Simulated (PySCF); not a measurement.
# C6H8NS+: runs on many settings

Which settings matter for C6H8NS+ (`C=Cc1csc[n+]1C`), and how do bad ones show?

The runs use PySCF 2.14.0, with density-fitted response routines of our own; the level of theory stands in each step. All values are computed, except where a source is named. Atoms are numbered from 0 throughout.

## 1. Starting geometry

16 atoms, charge 1, multiplicity 1; geometry from: GFN2-xTB.

Bonds of the start (Å): C0–C1 1.33, C1–C2 1.45, C2–C3 1.37, C3–S4 1.71, S4–C5 1.68, C5–N6 1.32, N6–C7 1.44, N6–C2 1.38, C0–H8 1.08, C0–H9 1.08, C1–H10 1.08, C3–H11 1.07, C5–H12 1.07, C7–H13 1.09, C7–H14 1.09, C7–H15 1.09.

## 2. Shielding tensors: KT3/pcSseg-1

The job: settings as JSON, then the geometry in Å.

```
{"job": {"kind": "nmr", "xc": "KT3", "basis": "pcSseg-1", "pop": false, "grid": 4, "scf": {"aux": "def2-qzvpp-jkfit"}}, "charge": 1, "multiplicity": 1}
C     -2.644795    -0.112462    -0.075210
C     -1.378203    -0.469815     0.115941
C     -0.247256     0.428175    -0.020941
C     -0.285840     1.786166    -0.187572
S      1.277337     2.469144    -0.296200
C      1.951011     0.936350    -0.116654
N      1.053478    -0.026072     0.015974
C      1.413873    -1.413215     0.176274
H     -3.441632    -0.824061     0.048592
H     -2.935624     0.881673    -0.366072
H     -1.149168    -1.487088     0.394813
H     -1.158629     2.404846    -0.242789
H      3.009865     0.752603    -0.110942
H      1.072123    -1.783873     1.143964
H      2.494840    -1.519818     0.122980
H      0.961021    -2.013609    -0.613568
```

Level: GIAO KT3/pcSseg-1 NMR shielding, non-relativistic, gas phase.

Started as:

```bash
$ OMP_NUM_THREADS=1 python probes_run.py task.json out
```

This one command runs all jobs of the session in turn.

What it wrote:

```text
final grid: 353880 points
cycle   1  E = -693.4997839706  dE =  1.468e+00  |g| = 4.575e-01  |ddm| = 3.963e+00
cycle   2  E = -693.0983963718  dE =  4.014e-01  |g| = 1.200e+00  |ddm| = 1.702e+00
cycle   3  E = -693.5358682526  dE = -4.375e-01  |g| = 2.757e-01  |ddm| = 1.470e+00
cycle   4  E = -693.5545459871  dE = -1.868e-02  |g| = 1.183e-01  |ddm| = 3.808e-01
cycle   5  E = -693.5579174801  dE = -3.371e-03  |g| = 5.470e-02  |ddm| = 1.766e-01
cycle   6  E = -693.5587692475  dE = -8.518e-04  |g| = 1.815e-02  |ddm| = 6.441e-02
cycle   7  E = -693.5588508767  dE = -8.163e-05  |g| = 5.754e-03  |ddm| = 2.226e-02
cycle   8  E = -693.5588591240  dE = -8.247e-06  |g| = 2.023e-03  |ddm| = 6.533e-03
cycle   9  E = -693.5588601742  dE = -1.050e-06  |g| = 6.090e-04  |ddm| = 2.463e-03
cycle  10  E = -693.5588602522  dE = -7.804e-08  |g| = 2.659e-04  |ddm| = 6.893e-04
cycle  11  E = -693.5588602646  dE = -1.236e-08  |g| = 1.244e-04  |ddm| = 3.004e-04
cycle  12  E = -693.5588602691  dE = -4.482e-09  |g| = 2.675e-05  |ddm| = 1.321e-04
cycle  13  E = -693.5588602692  dE = -1.351e-10  |g| = 1.586e-05  |ddm| = 4.428e-05
converged SCF energy = -693.5588602692

GIAO shielding tensors (ppm)
atom      isotropic    diamagn.    paramagn.     s11        s22        s33       span
  0 C       55.161     253.405    -198.244    -47.928     44.969    168.442    216.370
  1 C       71.108     254.653    -183.546    -28.471     82.818    158.976    187.448
  2 C       42.163     255.853    -213.689    -25.868     39.009    113.350    139.218
  3 C       67.358     261.502    -194.144     -0.781     55.433    147.422    148.203
  4 S      262.694    1057.990    -795.295     76.847    214.415    496.822    419.975
  5 C       37.878     255.105    -217.227    -38.799     37.442    114.991    153.790
  6 N       47.456     335.878    -288.422    -46.247     23.275    165.340    211.587
  7 C      144.762     246.967    -102.205    121.744    130.319    182.222     60.478
  8 H       25.057      27.469      -2.412     22.968     23.793     28.409      5.442
  9 H       24.917      32.011      -7.094     22.065     23.347     29.338      7.273
 10 H       25.069      33.246      -8.177     21.353     24.189     29.665      8.312
 11 H       23.775      33.391      -9.616     19.269     24.565     27.490      8.221
 12 H       23.326      29.175      -5.850     19.578     24.179     26.220      6.642
 13 H       27.473      29.378      -1.905     23.022     25.683     33.714     10.692
 14 H       27.392      27.927      -0.534     22.233     27.165     32.779     10.546
 15 H       27.498      29.642      -2.143     22.964     25.977     33.554     10.589
```

Run time: 75 s. Hardware: 1 thread of Intel Xeon Platinum 8488C, shared host; peak memory 0.65 GiB.

The references, computed at this level on geometries of the same kind, shield at (ppm): 1H TMS 31.76, 13C TMS 184.7, 15N NH3 264.4. Their shielding less the atom's gives the shift. The references are single molecules in the gas phase, so shifts against H2O, NH3, PH3, H3PO4 or CFCl3 are not on the usual liquid scales and can be off by tens of ppm. Atoms listed in one row are averaged.

```tsv
atoms	environment	σ (ppm)	δ (ppm)
C5	aromatic CH between two ring heteroatoms	37.9	146.8
C2	substituted aromatic carbon next to a ring nitrogen	42.2	142.6
C0	terminal =CH2 carbon	55.2	129.6
C3	aromatic CH next to the ring sulfur	67.4	117.4
C1	alkene CH	71.1	113.6
C7	methyl carbon bonded to N	144.8	40.0
H12	hydrogen on an aromatic CH between two ring heteroatoms	23.33	8.43
H11	hydrogen on an aromatic CH next to the ring sulfur	23.77	7.99
H9	hydrogen on a terminal =CH2 carbon	24.92	6.84
H8	hydrogen on a terminal =CH2 carbon	25.06	6.70
H10	hydrogen on an alkene CH	25.07	6.69
H13, H14, H15	hydrogen on a methyl carbon bonded to N	27.45	4.31
S4	aromatic ring sulfur	263	–
N6	cationic ring nitrogen	47.5	216.9
```

Ring of atoms C2, C3, S4, C5, N6: NICS(0) -12.8, NICS(1) -10.4, NICS(1)zz -24.7 ppm (means of both faces).

Orbitals, density, ELF and potential are computed afterwards from the orbital file.

Frontier orbitals at KT3/pcSseg-1, with the share of their density that lies nearest to each atom:

```tsv
orbital	energy (eV)	lies on
HOMO	-10.51	C0 26 %; C1, C3 about 19 % each; C2, C5 about 9 % each
LUMO	-7.23	C5 32 %; S4 27 %; N6 14 %
```

ELF in a plane through or near 14 of the atoms.

Ten even steps from ' ' (0.00) to '@' (1.00):
```
                                                        
                    ..::..                              
                ..==##%%##--                            
                --##@@@@%%**..                          
                ::##**--::**::..**@@@@--                
                ..++::##==##**##@@@@@@**                
          **%%##==**%%**++%%::::@@@@%%..                
        --@@@@@@@@::::==  ==**++++--  ..@@@@%%::        
        --@@@@@@@@::==**::==**##==    %%@@@@@@++        
          ::++++::==##::****==--##::--##@@@@%%::        
              ....::##****++++@@==--%%..::**--          
          ##@@@@@@**::**--  ..**::..%%==##@@@@%%..      
          @@@@@@@@--%%----  ==@@@@##--==@@@@@@@@==      
          ++@@@@##==++**==  ==@@@@%%..  %%@@@@%%..      
            ....    ::::..  ..%%@@++    ..==--          
                                                        
                                                        
                                                        
                                                        
                                                        
```
The map spans 11.8 Å across and 10.4 Å up, centred on the molecule. Atoms in the plane (x, y in Å): C0 (2.6, -0.4), C1 (1.3, -0.6), C2 (0.3, 0.4), C3 (0.5, 1.7), S4 (-1.0, 2.6), C5 (-1.8, 1.2), N6 (-1.1, 0.1), C7 (-1.6, -1.2), H8 (3.3, -1.2), H9 (3.0, 0.6), H10 (1.0, -1.7), H11 (1.4, 2.3), H12 (-2.9, 1.1), H14 (-2.7, -1.2).

On the surface of density 0.002 e/bohr³ the electrostatic potential runs from 3.28 V near C0 to 5.66 V near H12.

## 3. Shielding tensors: PBE0/6-31G*

Settings changed since step 2:

```diff
@@ -1,2 +1,2 @@
-{"job": {"kind": "nmr", "xc": "KT3", "basis": "pcSseg-1", "pop": false, "grid": 4, "scf": {"aux": "def2-qzvpp-jkfit"}}, "charge": 1, "multiplicity": 1}
+{"job": {"kind": "nmr", "xc": "PBE0", "basis": "6-31G*", "pop": true}, "charge": 1, "multiplicity": 1}
 C     -2.644795    -0.112462    -0.075210
```

Method: GIAO PBE0/6-31G* NMR shielding, non-relativistic, gas phase.

What it wrote:

```text
coarse grid: 14168 points
cycle   1  E = -685.6549976107  dE =  1.767e+00  |g| = 4.138e-01  |ddm| = 4.084e+00
cycle   2  E = -685.5731863242  dE =  8.181e-02  |g| = 6.963e-01  |ddm| = 1.231e+00
cycle   3  E = -685.7011314549  dE = -1.279e-01  |g| = 1.107e-01  |ddm| = 7.787e-01
cycle   4  E = -685.7038173405  dE = -2.686e-03  |g| = 5.252e-02  |ddm| = 1.796e-01
cycle   5  E = -685.7046122348  dE = -7.949e-04  |g| = 1.403e-02  |ddm| = 6.850e-02
cycle   6  E = -685.7046594969  dE = -4.726e-05  |g| = 3.197e-03  |ddm| = 1.366e-02
cycle   7  E = -685.7046621039  dE = -2.607e-06  |g| = 1.270e-03  |ddm| = 4.871e-03
final grid: 132968 points
cycle   8  E = -685.6243368918  dE = -2.933e-05  |g| = 1.098e-02  |ddm| = 3.560e-02
cycle   9  E = -685.6242892514  dE =  4.764e-05  |g| = 1.689e-02  |ddm| = 3.125e-02
cycle  10  E = -685.6243694027  dE = -8.015e-05  |g| = 2.914e-03  |ddm| = 2.164e-02
cycle  11  E = -685.6243714205  dE = -2.018e-06  |g| = 4.427e-04  |ddm| = 2.685e-03
cycle  12  E = -685.6243714676  dE = -4.714e-08  |g| = 1.542e-04  |ddm| = 6.211e-04
cycle  13  E = -685.6243714730  dE = -5.394e-09  |g| = 5.456e-05  |ddm| = 1.845e-04
cycle  14  E = -685.6243714738  dE = -7.524e-10  |g| = 2.515e-05  |ddm| = 8.486e-05
converged SCF energy = -685.6243714738

GIAO shielding tensors (ppm)
atom      isotropic    diamagn.    paramagn.     s11        s22        s33       span
  0 C       65.534     257.973    -192.440    -38.994     55.124    180.472    219.465
  1 C       84.577     258.655    -174.079    -16.828     97.061    173.497    190.326
  2 C       55.334     250.345    -195.012    -16.501     54.556    127.947    144.448
  3 C       76.562     269.933    -193.371      6.946     61.552    161.190    154.244
  4 S      291.569    1058.661    -767.092    104.566    256.048    514.093    409.527
  5 C       44.289     262.252    -217.962    -40.627     43.825    129.671    170.298
  6 N       67.196     328.106    -260.910    -28.876     39.946    190.518    219.394
  7 C      158.598     249.435     -90.837    138.371    142.388    195.034     56.662
  8 H       25.549      28.412      -2.863     23.372     24.373     28.902      5.530
  9 H       25.406      31.701      -6.294     22.493     23.785     29.941      7.449
 10 H       25.554      32.250      -6.696     21.687     24.418     30.556      8.869
 11 H       24.455      31.565      -7.110     19.833     25.427     28.104      8.271
 12 H       23.722      28.513      -4.791     20.056     24.558     26.553      6.496
 13 H       28.135      29.431      -1.296     23.571     26.612     34.221     10.650
 14 H       28.061      29.107      -1.046     22.537     28.192     33.453     10.916
 15 H       28.160      29.532      -1.373     23.466     26.942     34.071     10.605
```

Run time: 18 s. Hardware: 1 thread of Intel Xeon Platinum 8488C, shared host; peak memory 0.72 GiB.

In short: δ C5 152.1, C2 141.1, C0 130.9, C3 119.8, H12 8.69, H11 7.96 ppm.

(Continued in part 2 of 2.)
